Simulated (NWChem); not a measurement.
System: C₅H₈; SMILES C=C/C=C/C

```xyz
13

C     -0.2547     2.5311     0.0000
C      0.3945     1.3578     0.0000
C     -0.2499     0.0557     0.0000
C      0.4111    -1.1143     0.0000
C     -0.2197    -2.4639     0.0000
H     -1.3485     2.5759     0.0000
H      0.2825     3.4823     0.0000
H      1.4917     1.3556     0.0000
H     -1.3477     0.0486     0.0000
H      1.5090    -1.0864     0.0000
H      0.0901    -3.0495     0.8825
H     -1.3179    -2.4019     0.0000
H      0.0901    -3.0495    -0.8825
```
Atoms are numbered in this order, from 1.

All runs: NWChem. STO-3G and 3-21G are far too small for this property and stand as cheap habits. The geometry was optimised at PBE0/def2-SVP. Not confirmed as a minimum by frequencies. GIAO values for the isolated, static molecule; σ is the absolute isotropic shielding, δ = σ(reference) − σ with the isolated reference molecule computed at the same levels (13C: tetramethylsilane, 1H: tetramethylsilane).

For level Hartree-Fock/STO-3G:

```
Item                      Result
------------------------  ------
δ C1 (ppm)                 114.9
δ C2 (ppm)                 123.6
δ C4 (ppm)                 121.3
δ C5 (ppm)                  24.2
δ H7 (ppm)                  5.68
δ H11 (rotor mean) (ppm)    1.60
```

Question: How do the values read with level PBE/pcSseg-1 instead?

Answer: δ C1 (ppm): 119.8
δ C2 (ppm): 144.3
δ C4 (ppm): 137.6
δ C5 (ppm): 22.5
δ H7 (ppm): 5.13
δ H11 (rotor mean) (ppm): 1.90
